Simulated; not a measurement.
# RbOsRu: a trial structure relaxed, part 2 of 3

The task: take a trial cell of RbOsRu to zero force and stress.

DFT PBE, scalar-relativistic, plane waves, PAW. The steps go on from the part before.

### 3 Rough relaxation on the coarse mesh

The input, input.yaml:

```yaml
crystal:
  lattice:
    - [4.91870357, 0.0, 0.0]
    - [-2.45935123, 4.25972207, 0.0]
    - [0.0, 0.0, 18.0]
  atoms:
    - { symbol: Rb, position: [0.0, 0.0, 0.50066667] }
    - { symbol: Ru, position: [0.33333333, 0.66666667, 0.3953234] }
    - { symbol: Os, position: [0.66666667, 0.33333333, 0.6046766] }
  periodic: [true, true, false]
basis:
  ecutwfc: 420
kpoints:
  mp_grid: { grid: [6, 6, 1] }
hamiltonian:
  xc: pbe
scf:
  occupations: { method: gaussian, width: 0.1 }
  lower_state_search: "off"
output:
  forces: true
  stress: true
  eigenvalues: true
relax:
  adjacent_minimum: "off"
  f_tol: 0.04
  max_steps: 70
  cell: { stress_2d_tol: 0.16 }
```

Launch:

```
> dft run input.yaml --threads 1 --pin off --max-ram 2560MiB --backend cpu --events-out ev --progress --plain --runs-dir out
```

The log of the run:

```text
Warning: crystal.periodic: the lattice vector that does not repeat stood 0.000° off the slab's normal, 18.000 Å along it as the deck builds it. The run solves the slab on a vector along the normal, 31.337 Å long, with every atom where it was (on the deck's vector they left 14.23 Å outside them, and the widest stretch free of ions among them is 1.90 Å). A fractional position that the run reports is one of the run's cell, which starts as this one, and not of the deck's: it goes into a deck with that cell's vectors. The slab on that cell runs as it stands in a deck that lists each atom with its symbol and moment, types crystal.periodic and leaves out crystal.checkpoint, crystal.saddle_side, crystal.structure_sha256, crystal.space_group, crystal.setting, crystal.reduce_to_primitive, crystal.supercell, crystal.defects and each atom's wyckoff. Where those keys changed the vectors of the plane, lay the indices of each lattice_plane and lattice_line anew on these rows. Along the normal they count this vector already. An outside_sphere can name other atoms there (type this run's as sites). In the order of the run's atom list the slab is: crystal.lattice: [[4.91870357, 0.0, 0.0], [-2.45935123, 4.25972207, 0.0], [0.0, -0.0, 31.3367152]]; position: [0.0, 0.0, 0.2875859834855952]; position: [0.33333333, 0.6666666700000001, 0.22707616783012408]; position: [0.6666666700000001, 0.3333333300000001, 0.347329920527216];
Warning: the atoms were moved onto the symmetric positions of the space group found under crystal.symmetry.tolerance 1.0e-5 (fractional; no operation is sought that the atoms, as they stand in a round, miss by more than twice it, and no atom is moved by as much as it), and the run uses the moved positions. Before a round's move an operation carried an atom to 4.92e-8 Å from where it should land, the largest such distance. Atom 1 (counting from 0) moved farthest, by 2.84e-8 Å; the longest move in fractions of the cell, of whichever atom, is 4.7e-4 of the tolerance, in 1 round. To run the atoms as typed, lower crystal.symmetry.tolerance until the operations that they miss are no longer found, or set crystal.symmetry.detect: false (a key that needs symmetry detection or time reversal refuses this as the deck is read). The cell that the run holds for the slab and the positions used, fractions of it, in the order of the run's atom list, to be typed as slab_cell_height_set says: crystal.lattice: [[4.918703468787501, -3.20429399228907e-7, 0.0], [-2.4593514568937507, 4.259722317867315, 0.0], [0.0, 0.0, 31.3367152]]; position: [0.0, 0.0, 0.2875859834855952]; position: [0.33333333333333337, 0.6666666666666667, 0.22707616783012408]; position: [0.6666666666666667, 0.3333333333333334, 0.347329920527216]; The lattice was moved too: crystal.lattice misses the space group found at crystal.symmetry.tolerance 1.0e-5 in a digit that the deck types, which is why this is a warning: making the lattice exact moves one of its numbers by a whole unit of that number's last typed decimal, or more. The operation that it misses by the most changes a squared length by the fraction 2.61e-7. The run uses the lattice that is a stretch of the typed one, with no rotation, onto the one that keeps every operation to a double's rounding (on a very oblique basis the stretch itself rounds by more); the deck's lattice vector that moved farthest moved by 3.36e-7 Å. To run the lattice as typed, set crystal.symmetry.tolerance under 5.90e-8, the least fraction by which an operation that the lattice misses changes a squared length (the same key also sets how far an atom may lie from its image, so lowering it can lose operations that the atoms keep only within it), or set crystal.symmetry.detect: false, as for the atoms. crystal.lattice made exact, in Å and degrees: [[4.918703468787501, -3.20429399228907e-7, 0.0], [-2.4593514568937507, 4.259722317867315, 0.0], [0.0, 0.0, 31.3367152]]. It is of the cell that the run set for the slab: pasted over the deck's crystal.lattice together with the atoms' positions on it (this notice's atoms.positions_frac where the atoms moved, else slab_cell_height_set's deck.positions_frac) it runs the same cell (given as lengths and angles, that cell in the form's own orientation, a rigid turn of the misfit's size from the one run here, for which a checkpoint.post_process_only pass over this run's state can be refused: where this run relaxes nothing, give such a pass this deck's own crystal.lattice, as typed; behind a relaxation, as crystal.lattice, the state's own cell, identity.cell in its checkpoint.json), and a matrix so pasted ends this notice, except on a very skew basis of the lattice, where the rounding of the pasted numbers themselves can read as a misfit: the cell is then moved again, and that move is told again. The lattice as run is in this notice's lattice.as_run_ang field (Run.prep()["deck_notices"] in Python, the deck_notice line of an events file, deck_notices of dft run --dry-run=json, or deck_notices in record.json in the deck's checkpoint.write directory).
Warning: RAYON_NUM_THREADS=1 ignored (pool sized by the plan → 1); use --threads N
crystal.periodic: the lattice vector that does not repeat stood 0.000° off the slab's normal, 18.000 Å along it as the deck builds it. The run solves the slab on a vector along the normal, 31.337 Å long, with every atom where it was (on the deck's vector they left 14.23 Å outside them, and the widest stretch free of ions among them is 1.90 Å). A fractional position that the run reports is one of the run's cell, which starts as this one, and not of the deck's: it goes into a deck with that cell's vectors. The slab on that cell runs as it stands in a deck that lists each atom with its symbol and moment, types crystal.periodic and leaves out crystal.checkpoint, crystal.saddle_side, crystal.structure_sha256, crystal.space_group, crystal.setting, crystal.reduce_to_primitive, crystal.supercell, crystal.defects and each atom's wyckoff. Where those keys changed the vectors of the plane, lay the indices of each lattice_plane and lattice_line anew on these rows. Along the normal they count this vector already. An outside_sphere can name other atoms there (type this run's as sites). In the order of the run's atom list the slab is: crystal.lattice: [[4.91870357, 0.0, 0.0], [-2.45935123, 4.25972207, 0.0], [0.0, -0.0, 31.3367152]]; position: [0.0, 0.0, 0.2875859834855952]; position: [0.33333333, 0.6666666700000001, 0.22707616783012408]; position: [0.6666666700000001, 0.3333333300000001, 0.347329920527216];
Engine: dft, x86_64-unknown-linux-gnu
Pseudopotentials: kind: paw
Pseudopotential: Rb, paw, valence charge 9, recommended cutoff 420 eV (normal), Rb.paw
Pseudopotential: Ru, paw, valence charge 16, recommended cutoff 420 eV (normal), Ru.paw
Pseudopotential: Os, paw, valence charge 16, recommended cutoff 420 eV (normal), Os.paw
Functional definition: PBE
  parameter kappa = 0.804
  parameter beta = 0.06672455060314922
  exchange = pbe_x(kappa = kappa, mu = beta*pi^2/3)
  correlation = pbe_c(beta = beta)
Crystal: 3 atoms, lattice volume = 656.577 Å³
Basis set: ecut = 420 eV, 12903 PW (Γ), exchange–correlation on 72×72×432 points (8 copies of the dense FFT grid, shifted against one another)
Bands: 25, of which v1, the nominal top of the filled ones, is band 21 counted from 1 (20 counted from 0)
Symmetry: 6 space group operations
Space group: P3m1 (ITA 156), of the structure as read, at distance tolerance 8.7e-5 Å
k-points: 7 of 36 (time reversal used)
Non-local potential: Rb, projectors of the file, l = 0: 3, l = 1: 2, l = 2: 2
Non-local potential: Ru, projectors of the file, l = 0: 3, l = 1: 2, l = 2: 2, l = 3: 1
Non-local potential: Os, projectors of the file, l = 0: 3, l = 1: 2, l = 2: 2, l = 3: 1
PAW form: soft (Blöchl's): semilocal exchange-correlation on the pseudo side does not see the compensation charge
PAW one-centre angular grid: Rb, 110 points (default); XC on 64 Gauss nodes
PAW one-centre angular grid: Ru, 590 points (default); XC on 64 Gauss nodes
PAW one-centre angular grid: Os, 590 points (default); XC on 64 Gauss nodes
Initial density: superposition of atomic densities (neutral atoms: chi_scale 0, normalization atom), corrected by the library's trained network
Initial wavefunctions: pseudopotential atomic-orbital guess
Functional: x = pbe(κ = 0.804, μ = 0.2195149727645171), c = pbe(β = 0.06672455060314922)
SCF iter   1: F=—  HF=-20516.725433 eV  |F-HF|=—  |Δ(HF+E_count)|=         —  Δρ=5.18e-2  dr2=1.34e2  ethr=1.77e-3  ⟨swp⟩=9.1  Hψ=953  notcnv=0
preconditioner: auto → LDOS  [metal: Δε(μ)=0.005 eV  Ē_g=3.868 eV  σ=0.100 eV  W_gap=0.03  n_scr=70 (ndim 8)  ℏωp=6.9 eV  f_vac=0.749  D(μ)=29.54/eV (n_scr^D=256)  β→1.0]
SCF iter   2: F=—  HF=-20522.829167 eV  |F-HF|=—  |Δ(HF+E_count)|=    6.10e0  Δρ=8.92e-2  dr2=2.59e2  ethr=1.77e-3  ⟨swp⟩=3.6  Hψ=449  notcnv=0
SCF iter   3: F=—  HF=-20520.535863 eV  |F-HF|=—  |Δ(HF+E_count)|=    2.29e0  Δρ=8.11e-2  dr2=2.35e2  ethr=1.77e-3  ⟨swp⟩=2.1  Hψ=280  notcnv=0
SCF iter   4: F=—  HF=-20515.721632 eV  |F-HF|=—  |Δ(HF+E_count)|=    4.81e0  Δρ=5.38e-2  dr2=1.15e2  ethr=1.77e-3  ⟨swp⟩=2.7  Hψ=319  notcnv=0
SCF iter   5: F=—  HF=-20516.500173 eV  |F-HF|=—  |Δ(HF+E_count)|=   7.79e-1  Δρ=4.95e-2  dr2=1.16e2  ethr=1.77e-3  ⟨swp⟩=3.1  Hψ=383  notcnv=0
SCF iter   6: F=—  HF=-20516.120937 eV  |F-HF|=—  |Δ(HF+E_count)|=   3.79e-1  Δρ=4.65e-2  dr2=1.03e2  ethr=1.77e-3  ⟨swp⟩=1.0  Hψ=175  notcnv=0
SCF iter   7: F=—  HF=-20515.455638 eV  |F-HF|=—  |Δ(HF+E_count)|=   6.65e-1  Δρ=3.67e-2  dr2=6.47e1  ethr=1.77e-3  ⟨swp⟩=1.1  Hψ=176  notcnv=0
SCF iter   8: F=—  HF=-20515.348643 eV  |F-HF|=—  |Δ(HF+E_count)|=   1.07e-1  Δρ=3.24e-2  dr2=5.15e1  ethr=1.77e-3  ⟨swp⟩=1.1  Hψ=232  notcnv=0
SCF iter   9: F=—  HF=-20515.358570 eV  |F-HF|=—  |Δ(HF+E_count)|=   9.93e-3  Δρ=3.28e-2  dr2=5.25e1  ethr=1.77e-3  ⟨swp⟩=1.1  Hψ=178  notcnv=0
SCF iter  10: F=—  HF=-20515.144042 eV  |F-HF|=—  |Δ(HF+E_count)|=   2.15e-1  Δρ=4.01e-3  dr2=6.01e-2  ethr=1.77e-3  ⟨swp⟩=1.6  Hψ=182  notcnv=0
SCF iter  11: F=—  HF=-20515.145044 eV  |F-HF|=—  |Δ(HF+E_count)|=   1.00e-3  Δρ=7.92e-3  dr2=2.83e0  ethr=1.47e-4  ⟨swp⟩=1.9  Hψ=224  notcnv=0
SCF iter  12: F=—  HF=-20515.138865 eV  |F-HF|=—  |Δ(HF+E_count)|=   6.18e-3  Δρ=5.28e-3  dr2=1.11e0  ethr=1.47e-4  ⟨swp⟩=1.1  Hψ=177  notcnv=0
SCF iter  13: F=—  HF=-20515.213676 eV  |F-HF|=—  |Δ(HF+E_count)|=   7.48e-2  Δρ=2.28e-2  dr2=2.39e1  ethr=1.47e-4  ⟨swp⟩=1.9  Hψ=195  notcnv=0  recentre
SCF iter  14: F=—  HF=-20515.147532 eV  |F-HF|=—  |Δ(HF+E_count)|=   6.61e-2  Δρ=9.74e-3  dr2=4.55e0  ethr=1.47e-4  ⟨swp⟩=1.4  Hψ=225  notcnv=0
SCF iter  15: F=—  HF=-20515.142203 eV  |F-HF|=—  |Δ(HF+E_count)|=   5.33e-3  Δρ=6.53e-3  dr2=1.93e0  ethr=1.47e-4  ⟨swp⟩=1.6  Hψ=198  notcnv=0
SCF iter  16: F=—  HF=-20515.138085 eV  |F-HF|=—  |Δ(HF+E_count)|=   4.12e-3  Δρ=3.25e-3  dr2=4.69e-1  ethr=1.47e-4  ⟨swp⟩=1.7  Hψ=188  notcnv=0
SCF iter  17: F=—  HF=-20515.136899 eV  |F-HF|=—  |Δ(HF+E_count)|=   1.19e-3  Δρ=1.54e-3  dr2=1.00e-1  ethr=1.47e-4  ⟨swp⟩=1.7  Hψ=191  notcnv=0
SCF iter  18: F=—  HF=-20515.136551 eV  |F-HF|=—  |Δ(HF+E_count)|=   3.47e-4  Δρ=1.78e-4  dr2=7.75e-4  ethr=1.47e-4  ⟨swp⟩=1.9  Hψ=204  notcnv=0
SCF iter  19: F=—  HF=-20515.136393 eV  |F-HF|=—  |Δ(HF+E_count)|=   1.58e-4  Δρ=1.56e-4  dr2=3.46e-4  ethr=1.89e-6  ⟨swp⟩=1.9  Hψ=245  notcnv=0
SCF iter  20: F=—  HF=-20515.136415 eV  |F-HF|=—  |Δ(HF+E_count)|=   2.17e-5  Δρ=9.22e-5  dr2=3.70e-4  ethr=8.43e-7  ⟨swp⟩=1.3  Hψ=178  notcnv=0
SCF iter  21: F=—  HF=-20515.136422 eV  |F-HF|=—  |Δ(HF+E_count)|=   6.57e-6  Δρ=1.53e-5  dr2=5.26e-6  ethr=8.43e-7  ⟨swp⟩=1.3  Hψ=182  notcnv=0
SCF iter  22: F=—  HF=-20515.136451 eV  |F-HF|=—  |Δ(HF+E_count)|=   2.98e-5  Δρ=7.35e-6  dr2=5.29e-7  ethr=1.28e-8  ⟨swp⟩=2.1  Hψ=260  notcnv=0
SCF iter  23: F=—  HF=-20515.136452 eV  |F-HF|=—  |Δ(HF+E_count)|=   3.61e-7  Δρ=8.48e-6  dr2=8.17e-7  ethr=1.29e-9  ⟨swp⟩=2.0  Hψ=249  notcnv=0
SCF iter  24: F=—  HF=-20515.136452 eV  |F-HF|=—  |Δ(HF+E_count)|=   7.49e-8  Δρ=6.47e-6  dr2=3.03e-7  ethr=1.29e-9  ⟨swp⟩=1.0  Hψ=175  notcnv=0
SCF iter  25: F=-20515.136452 eV  HF=-20515.136452 eV  |F-HF|=2.33e-8  |Δ(HF+E_count)|=   1.02e-8  Δρ=7.14e-7  dr2=8.60e-9  ethr=2.44e-10  ⟨swp⟩=4.3  Hψ=688  notcnv=0
SCF 1 converged in 25 iterations: F = -20515.136452 eV  dr2 = 8.60e-9
relax step   1: F+E_penalty+E_count = -20515.13645178 eV  Δ(F+E_penalty+E_count) = +0.000e0 eV  max|allowed force component| = 3.921e-1 eV/Å  Δτ_max = 0.0000 Å  P = -1.473 N/m  Ω = 656.577 Å³  fix = [c, alpha, beta]  reactions: c -0.000 N/m  (25 SCF iters, dr2 threshold 1.00e-7 eV, accepted)
[... from here on, the SCF cycles and remarks between the steps are left out, and one step in 2 is shown ...]
relax step   2: F+E_penalty+E_count = -20515.26211761 eV  Δ(F+E_penalty+E_count) = -1.257e-1 eV  max|allowed force component| = 5.376e-1 eV/Å  Δτ_max = 0.1103 Å  P = -1.325 N/m  Ω = 645.584 Å³  energy of the carried Pulay correction = +1.542e-4 eV  fix = [c, alpha, beta]  reactions: c -0.000 N/m  (13 SCF iters, dr2 threshold 3.00e-7 eV, accepted)
relax step   4: F+E_penalty+E_count = -20515.94498710 eV  Δ(F+E_penalty+E_count) = -4.044e-1 eV  max|allowed force component| = 1.355e0 eV/Å  Δτ_max = 0.1965 Å  P = -0.749 N/m  Ω = 628.803 Å³  energy of the carried Pulay correction = +3.948e-4 eV  fix = [c, alpha, beta]  reactions: c -0.000 N/m  (14 SCF iters, dr2 threshold 3.00e-7 eV, accepted)
relax step   6: F+E_penalty+E_count = -20517.33382786 eV  Δ(F+E_penalty+E_count) = -8.081e-1 eV  max|allowed force component| = 2.584e0 eV/Å  Δτ_max = 0.1974 Å  P = -0.684 N/m  Ω = 628.056 Å³  energy of the carried Pulay correction = +4.057e-4 eV  fix = [c, alpha, beta]  reactions: c -0.000 N/m  (10 SCF iters, dr2 threshold 3.00e-7 eV, accepted)
relax step   8: F+E_penalty+E_count = -20519.43025852 eV  Δ(F+E_penalty+E_count) = -1.070e0 eV  max|allowed force component| = 2.986e0 eV/Å  Δτ_max = 0.1950 Å  P = -1.244 N/m  Ω = 627.205 Å³  energy of the carried Pulay correction = +4.180e-4 eV  fix = [c, alpha, beta]  reactions: c -0.000 N/m  (11 SCF iters, dr2 threshold 3.00e-7 eV, accepted)
relax step  10: F+E_penalty+E_count = -20520.99180172 eV  Δ(F+E_penalty+E_count) = -6.313e-1 eV  max|allowed force component| = 1.282e0 eV/Å  Δτ_max = 0.1971 Å  P = -0.950 N/m  Ω = 622.008 Å³  energy of the carried Pulay correction = +4.940e-4 eV  fix = [c, alpha, beta]  reactions: c -0.000 N/m  (9 SCF iters, dr2 threshold 3.00e-7 eV, accepted)
relax step  12: F+E_penalty+E_count = -20521.87356088 eV  Δ(F+E_penalty+E_count) = -4.700e-1 eV  max|allowed force component| = 1.509e0 eV/Å  Δτ_max = 0.1951 Å  P = -2.374 N/m  Ω = 611.946 Å³  energy of the carried Pulay correction = +6.429e-4 eV  fix = [c, alpha, beta]  reactions: c -0.000 N/m  (8 SCF iters, dr2 threshold 3.00e-7 eV, accepted)
relax step  14: F+E_penalty+E_count = -20523.01711743 eV  Δ(F+E_penalty+E_count) = -6.149e-1 eV  max|allowed force component| = 1.893e0 eV/Å  Δτ_max = 0.1953 Å  P = -4.805 N/m  Ω = 595.977 Å³  energy of the carried Pulay correction = +8.840e-4 eV  fix = [c, alpha, beta]  reactions: c -0.000 N/m  (9 SCF iters, dr2 threshold 3.00e-7 eV, accepted)
relax step  16: F+E_penalty+E_count = -20524.36093285 eV  Δ(F+E_penalty+E_count) = -6.970e-1 eV  max|allowed force component| = 1.123e0 eV/Å  Δτ_max = 0.1988 Å  P = -7.465 N/m  Ω = 566.972 Å³  energy of the carried Pulay correction = +1.338e-3 eV  fix = [c, alpha, beta]  reactions: c -0.000 N/m  (9 SCF iters, dr2 threshold 3.00e-7 eV, accepted)
relax step  18: F+E_penalty+E_count = -20525.92009211 eV  Δ(F+E_penalty+E_count) = -7.710e-1 eV  max|allowed force component| = 1.979e-1 eV/Å  Δτ_max = 0.1949 Å  P = -3.833 N/m  Ω = 477.173 Å³  energy of the carried Pulay correction = +2.893e-3 eV  fix = [c, alpha, beta]  reactions: c -0.000 N/m  (9 SCF iters, dr2 threshold 3.00e-7 eV, accepted)
relax step  20: F+E_penalty+E_count = -20526.14157963 eV  Δ(F+E_penalty+E_count) = -1.786e-1 eV  max|allowed force component| = 1.109e0 eV/Å  Δτ_max = 0.1497 Å  P = -0.464 N/m  Ω = 446.586 Å³  energy of the carried Pulay correction = +3.480e-3 eV  fix = [c, alpha, beta]  reactions: c -0.000 N/m  (10 SCF iters, dr2 threshold 3.00e-7 eV, accepted)
relax step  22: F+E_penalty+E_count = -20526.32301750 eV  Δ(F+E_penalty+E_count) = -2.518e-2 eV  max|allowed force component| = 3.190e-2 eV/Å  Δτ_max = 0.0236 Å  P = -0.337 N/m  Ω = 433.586 Å³  energy of the carried Pulay correction = +3.740e-3 eV  fix = [c, alpha, beta]  reactions: c -0.000 N/m  (7 SCF iters, dr2 threshold 3.00e-7 eV, accepted)
relax step  24: F+E_penalty+E_count = -20526.31869667 eV  Δ(F+E_penalty+E_count) = +4.918e-3 eV  max|allowed force component| = 4.693e-3 eV/Å  Δτ_max = 0.0000 Å  P = +0.015 N/m  Ω = 431.754 Å³  fix = [c, alpha, beta]  reactions: c +0.000 N/m  stress off target by 1.51e-2 N/m on what of the cell is left free  SCF on the basis re-selected at this cell (its energy is not comparable with the rows above)  (7 SCF iters)
[... 1 line left out ...]
SCF converged after 7 iterations
Free energy (F): -20526.318697 eV
Harris-Foulkes:  -20526.318697 eV  (|F-HF|=4.51e-10)
Internal energy: -20526.295800 eV  (E = F + TS)
E sigma→0 (E₀):  -20526.307248 eV
Entropy (-TS):   -0.022897 eV (-7.632 meV/atom)
Fermi energy:    -3.756939 eV
--- Per-component energies (eV) ---
  E_band       = -1168.652787
  E_kinetic    = 1266.034173
  E_local      = -75166.308730  (includes V_loc(G=0)·N_el)
  E_nonlocal   = 518.588507
  E_hartree    = 36668.245899
  E_xc         = -582.998495
  E_vxc        = -653.451985  (∫ρ·V_xc dr)
  E_paw        = -15091.680893  (= ΣΔE_a)
  E_vpaw       = -470.004848  (= ΣTr[D̂ρ^β])
  E_aug_tail   = -0.000245  (compensation charges beyond the density's cutoff)
  E_ewald      = 31861.823985
  E_smearing   = -0.022897  (= −TS)
  E_closure    = -0.000000  (closes the sum)
  Σ components = -20526.318697   (vs F -20526.318697, Δ=0.00e0)
--- Forces (eV/Å), atoms counted from 1 ---
  atom   1  Rb     0.00000000    -0.00000000     0.00451100
  atom   2  Ru     0.00000000     0.00000000     0.00018015
  atom   3  Os    -0.00000000    -0.00000000    -0.00469361
  max |Σ_I F_I| component: 2.46e-6 eV/Å
--- 2D stress c σ (N/m, compression-positive) ---
        0.015075      -0.000000       0.000000
       -0.000000       0.015075      -0.000000
        0.000000      -0.000000       0.000000
  P = ½ c Tr σ = 0.0151 N/m
--- Band table (eV; the first three rows and the last of 7) ---
[... 4 lines left out ...]
--- Relaxed structure (23 steps of the walk, 23 accepted, 1 SCFs on fresh bases) ---
  F+E_penalty+E_count = -20526.31869667 eV   max|allowed force component| = 4.693e-3 eV/Å   (the final SCF, on the basis selected at the relaxed cell)
  cell:  # Å, volume = 431.7538 Å³
    - [3.9886511132902, -2.5984105118973213e-7, -3.9756714614178205e-80]
    - [-1.9943253316161487, 3.454273320862922, 4.478279115651057e-80]
    - [-2.5328723155442757e-79, 1.8320988838244586e-79, 31.3367152]
  atoms:
    - { symbol: Rb, position: [-4.0442905452273664e-17, 1.6177162545978232e-17, 0.2281648165295956] }
    - { symbol: Ru, position: [0.3333333333333334, 0.6666666666666665, 0.3248239186708121] }
    - { symbol: Os, position: [0.6666666666666667, 0.3333333333333333, 0.3090033366425278] }
```

It took 7.1 min on 1 thread of Intel Xeon at 2.70GHz, shared host; peak memory 0.73 GiB.

Step by step:

| step | energy from step 1 (eV/cell) | largest force component (eV/Å) | area (Å²) |
| --- | --- | --- | --- |
| 1 | 0.0000 | 0.3921 | 20.952 |
| 2 | -0.1257 | 0.5376 | 20.602 |
| 3 | -0.4042 | 0.8905 | 20.211 |
| 4 | -0.8085 | 1.3547 | 20.066 |
| 5 | -1.3893 | 1.9168 | 20.003 |
| 6 | -2.1974 | 2.5835 | 20.042 |
| 7 | -3.2234 | 3.0403 | 20.063 |
| 8 | -4.2938 | 2.9861 | 20.015 |
| 9 | -5.2241 | 2.4243 | 19.949 |
| 10 | -5.8554 | 1.2816 | 19.849 |
| 11 | -6.2671 | 1.1931 | 19.688 |
| 12 | -6.7371 | 1.5095 | 19.528 |
| 13 | -7.2657 | 1.7595 | 19.277 |
| 14 | -7.8807 | 1.8928 | 19.019 |
| 15 | -8.5275 | 1.6650 | 18.699 |
| 16 | -9.2245 | 1.1228 | 18.093 |
| 17 | -10.0127 | 0.6020 | 16.962 |
| 18 | -10.7836 | 0.1979 | 15.227 |
| 19 | -10.8265 | 0.1548 | 13.771 |
| 20 | -11.0051 | 1.1093 | 14.251 |
| 21 | -11.1614 | 0.1992 | 14.159 |
| 22 | -11.1866 | 0.0319 | 13.836 |
| 23 | -11.1872 | 0.0047 | 13.778 |
| 24 | -11.1822 | 0.0047 | 13.778 |

Step 1 is the start. The plane-wave basis is chosen anew at step 24, where the geometry repeats and the energy can jump. The program itself set the box along c to 31.3 Å, to cut off the images.

|  | before | after |
| --- | --- | --- |
| a (Å) | 4.919 | 3.989 |
| b (Å) | 4.919 | 3.989 |
| γ (°) | 120.0 | 120.0 |
| area (Å²/atom) | 6.98 | 4.59 |
| thickness between outermost nuclei (Å) | 3.77 | 3.03 |
| shortest distance (Å) | 3.401 | 2.356 |
| layer group | p3m1 (No. 69) | p3m1 (No. 69) |

(Part 2 of 3 ends here.)
